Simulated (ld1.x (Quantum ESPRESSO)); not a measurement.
# Pseudopotential generation for neodymium: TM, LDA (PW92)

Task: generate the file, and judge it by its errors in other configurations, its logarithmic derivatives, its ghosts and its cutoff.

The numbers are computed with ld1.x (Quantum ESPRESSO) 7.5 (LDA (PW92), scalar-relativistic, spin-unpolarised reference atom).

## 1. Starting point

Typed settings, in words:

| Quantity | Value |
| --- | --- |
| element | neodymium (Nd, Z = 60) |
| type | norm-conserving Troullier–Martins (Kleinman–Bylander form) |
| frozen core | [Kr] 4d10 |
| valence charge | 14 |
| reference configuration | 4f4 5s2 5p6 5d0 6s2 6p0 |
| partial waves | 5p (bound): rc 2.30 bohr; 5d (bound, empty): rc 3.85 bohr; 4f (bound): rc 1.15 bohr; 5s (bound): rc 2.00 bohr |
| occupied shells without a wave | 6s |
| local potential | the s channel |
| core correction | a·sin(br)/r model core inside 0.75 bohr |

The nodes and maxima of the atom's own shells, from an earlier all-electron run, set the scale for the radii.

All-electron outer shells of the reference configuration (LDA (PW92), scalar-relativistic, ld1.x):

| shell | level (eV) | outermost node (bohr) | outermost maximum (bohr) |
| --- | --- | --- | --- |
| 4p | -225.46 | 0.32 | 0.59 |
| 4d | -116.56 | 0.29 | 0.62 |
| 5s | -40.58 | 0.72 | 1.32 |
| 5p | -22.16 | 0.77 | 1.50 |
| 6s | -3.63 | 1.77 | 3.74 |
| 5d | -2.06 | 0.88 | 2.27 |
| 4f | -1.94 | – | 0.67 |
| 6p | -1.28 | 2.13 | 5.04 |

## 2. The generation run

The input, Nd.in:

```
 &input
   title='Nd', zed=60., rel=1, dft='PW', iswitch=3,
   config='[Xe] 4f4 5d0 6s2 6p0',
   nld=4, rlderiv=4.20, eminld=-5.0, emaxld=5.0, deld=0.02
 /
 &inputp
   pseudotype=2, tm=.true., lloc=0,
   nlcc=.true., rcore=0.75,
   file_pseudopw='Nd.UPF', file_wfcaegen='ae.wfc', file_wfcncgen='nc.wfc', file_beta='beta', file_chi='chi'
 /
4
5P  2  1   6.00   0.00  2.30  2.30  0.0
5D  3  2   0.00   0.00  3.85  3.85  0.0
4F  4  3   4.00   0.00  1.15  1.15  0.0
5S  1  0   2.00   0.00  2.00  2.00  0.0
 &test
   configts(1)='4f4 5s2 5p6 5d0 6s2 6p0'
 /
```

On the command line:

```
$ ld1.x < Nd.in > Nd.out
```

What the program wrote to Nd.out (without the banner and most projector matrices):

```text
     Program LD1 v.7.5
     --------------------------- All-electron run ----------------------------

     Nd
     scalar relativistic calculation

     atomic number is 60.00
     dft =PW   lsd =0 sic =0 latt =0  beta=0.20 tr2=1.0E-14
     Exchange-correlation= PW
                           (   1   4   0   0   0   0   0)
     mesh =1257 r(mesh) = 100.04854 a.u. xmin = -7.00 dx = 0.01250
     1 Ry =  13.60569312 eV, c = 137.03599908

     n l     nl                  e(Ry)          e(Ha)          e(eV)
     1 0     1S 1( 2.00)     -3186.9325     -1593.4662    -43360.4251
     2 0     2S 1( 2.00)      -515.5423      -257.7711     -7014.3100
     2 1     2P 1( 6.00)      -461.0799      -230.5399     -6273.3114
     3 0     3S 1( 2.00)      -111.8095       -55.9048     -1521.2458
     3 1     3P 1( 6.00)       -94.6329       -47.3165     -1287.5463
     4 0     4S 1( 2.00)       -22.2005       -11.1003      -302.0536
     4 1     4P 1( 6.00)       -16.5707        -8.2853      -225.4557
     3 2     3D 1(10.00)       -70.7455       -35.3727      -962.5415
     5 0     5S 1( 2.00)        -2.9824        -1.4912       -40.5769
     5 1     5P 1( 6.00)        -1.6290        -0.8145       -22.1639
     4 2     4D 1(10.00)        -8.5672        -4.2836      -116.5621
     4 3     4F 1( 4.00)        -0.1425        -0.0713        -1.9394
     5 2     5D 1( 0.00)        -0.1511        -0.0756        -2.0559
     6 0     6S 1( 2.00)        -0.2671        -0.1336        -3.6345
     6 1     6P 1( 0.00)        -0.0939        -0.0469        -1.2773

     final scf error:  2.0E-15 reached in  30 iterations

     Etot =  -19234.194584 Ry,   -9617.097292 Ha, -261694.548981 eV

     Ekin =   20467.362726 Ry,   10233.681363 Ha,  278472.656284 eV
     Encl =  -46729.321453 Ry,  -23364.660726 Ha, -635784.807535 eV
     Eh   =    7458.190375 Ry,    3729.095187 Ha,  101473.849495 eV
     Exc  =    -430.426232 Ry,    -215.213116 Ha,   -5856.247225 eV

     normalization and overlap integrals

     s(1S/1S) =  1.000000  <r> =   0.0236  <r2> =    0.0008  r(max) =   0.0151
     s(2S/2S) =  1.000000  <r> =   0.1010  <r2> =    0.0120  r(max) =   0.0857
     s(2P/2P) =  1.000000  <r> =   0.0888  <r2> =    0.0096  r(max) =   0.0693
     s(3S/3S) =  1.000000  <r> =   0.2667  <r2> =    0.0812  r(max) =   0.2449
     s(3P/3P) =  1.000000  <r> =   0.2647  <r2> =    0.0812  r(max) =   0.2389
     s(4S/4S) =  1.000000  <r> =   0.6076  <r2> =    0.4168  r(max) =   0.5659
     s(4P/4P) =  1.000000  <r> =   0.6435  <r2> =    0.4712  r(max) =   0.5875
     s(3D/3D) =  1.000000  <r> =   0.2418  <r2> =    0.0689  r(max) =   0.1956
     s(5S/5S) =  1.000000  <r> =   1.4712  <r2> =    2.4371  r(max) =   1.3240
     s(5P/5P) =  1.000000  <r> =   1.7308  <r2> =    3.4103  r(max) =   1.5003
     s(4D/4D) =  1.000000  <r> =   0.7075  <r2> =    0.5812  r(max) =   0.6176
     s(4F/4F) =  1.000001  <r> =   1.1268  <r2> =    1.8293  r(max) =   0.6657
     s(5D/5D) =  1.000000  <r> =   3.2834  <r2> =   13.3693  r(max) =   2.2663
     s(6S/6S) =  1.000000  <r> =   4.3755  <r2> =   21.7339  r(max) =   3.7365
     s(6P/6P) =  1.000000  <r> =   6.0387  <r2> =   41.7721  r(max) =   5.0438

     ------------------------ End of All-electron run ------------------------

     --------------------- Generating NC pseudopotential ---------------------

      Generating local pot.: lloc=0, matching radius rcloc =   2.0000

      Computing core charge for nlcc:

       r > 0.75 : true rho core
       r < 0.75 : rho core = a sin(br)/r    a=  57.56  b=   3.30

      Integrated core pseudo-charge :  21.69

      Wfc   5P  rcut= 2.295  Using Troullier-Martins method

      Wfc   5D  rcut= 3.879  Using Troullier-Martins method

      Wfc   4F  rcut= 1.140  Using Troullier-Martins method

     ------------------- End of pseudopotential generation -------------------

     [... the all-electron block is printed once more ...]


     Computing logarithmic derivative in   4.20774
     Computing logarithmic derivative in   4.20774
     Computing the partial wave expansion
       no projector for channel:   0
     R is outside the sphere for l=    1 j= 0.00
     R is outside the sphere for l=    2 j= 0.00
     R is outside the sphere for l=    3 j= 0.00

     ---------------------- Testing the pseudopotential ----------------------

     Nd
     scalar relativistic calculation

     atomic number is 60.00   valence charge is 14.00
     dft =PW   lsd =0 sic =0 latt =0  beta=0.20 tr2=1.0E-14
     mesh =1257 r(mesh) = 100.04854 xmin = -7.00 dx = 0.01250

     n l     nl             e AE (Ry)        e PS (Ry)    De AE-PS (Ry)
     4 3     4F   1( 4.00)       -0.14255       -0.14248       -0.00006
     1 0     5S   1( 2.00)       -2.98235       -2.98235        0.00000
     2 1     5P   1( 6.00)       -1.62902       -1.62902        0.00000
     3 2     5D   1( 0.00)       -0.15111       -0.15111        0.00000
     2 0     6S   1( 2.00)       -0.26713       -0.28617        0.01904  !
     3 1     6P   1( 0.00)       -0.09388       -0.09503        0.00115

     eps = 4.3E-15  iter = 21

     Etot =  -19234.194584 Ry,   -9617.097292 Ha, -261694.548981 eV
     Etotps =  -170.660636 Ry,     -85.330318 Ha,   -2321.956248 eV

     Ekin =     107.674363 Ry,      53.837182 Ha,    1464.984346 eV
     Encl =    -224.127895 Ry,    -112.063947 Ha,   -3049.415355 eV
     Ehrt =     101.896024 Ry,      50.948012 Ha,    1386.366027 eV
     Ecxc =     -75.538308 Ry,     -37.769154 Ha,   -1027.751037 eV
     (Ecc =     -54.311794 Ry,     -27.155897 Ha,    -738.949596 eV)
     Epseu=     -80.564821 Ry,     -40.282410 Ha,   -1096.140230 eV

     ---------------------- End of pseudopotential test ----------------------
```

Wall time 2.5 s (1 thread, shared host). (Generation and the later configuration tests together.)

Partial waves on a coarse radial grid (AE all-electron, PS pseudo):

| r (bohr) | 5p AE | 5p PS | 4f AE | 4f PS |
| --- | --- | --- | --- | --- |
| 0.192 | 0.2996 | 0.0304 | 0.2451 | 0.0675 |
| 0.385 | -0.2864 | 0.1184 | 0.7276 | 0.5682 |
| 0.578 | -0.4009 | 0.2527 | 0.9363 | 1.0163 |
| 0.770 | -0.0018 | 0.4146 | 0.9337 | 0.9871 |
| 0.962 | 0.4290 | 0.5810 | 0.8478 | 0.8512 |
| 1.155 | 0.7172 | 0.7253 | 0.7404 | 0.7404 |
| 1.348 | 0.8526 | 0.8209 | 0.6366 | 0.6366 |
| 1.540 | 0.8767 | 0.8527 | 0.5448 | 0.5448 |
| 1.732 | 0.8326 | 0.8236 | 0.4660 | 0.4660 |
| 1.925 | 0.7525 | 0.7510 | 0.3991 | 0.3991 |
| 2.118 | 0.6581 | 0.6581 | 0.3430 | 0.3430 |
| 2.310 | 0.5630 | 0.5630 | 0.2963 | 0.2963 |
| 2.502 | 0.4738 | 0.4738 | 0.2572 | 0.2572 |
| 2.695 | 0.3936 | 0.3936 | 0.2241 | 0.2241 |
| 2.888 | 0.3240 | 0.3240 | 0.1962 | 0.1962 |
| 3.080 | 0.2651 | 0.2651 | 0.1727 | 0.1727 |
| 3.272 | 0.2157 | 0.2157 | 0.1527 | 0.1527 |
| 3.465 | 0.1746 | 0.1746 | 0.1355 | 0.1355 |
| 3.658 | 0.1409 | 0.1409 | 0.1206 | 0.1206 |
| 3.850 | 0.1134 | 0.1134 | 0.1079 | 0.1079 |
| 4.043 | 0.0910 | 0.0910 | 0.0967 | 0.0967 |
| 4.235 | 0.0729 | 0.0729 | 0.0869 | 0.0869 |
| 4.428 | 0.0582 | 0.0582 | 0.0783 | 0.0783 |
| 4.620 | 0.0465 | 0.0465 | 0.0707 | 0.0707 |
| 4.812 | 0.0371 | 0.0371 | 0.0640 | 0.0640 |
| 5.005 | 0.0295 | 0.0295 | 0.0580 | 0.0580 |

[end of part 1 of 2]
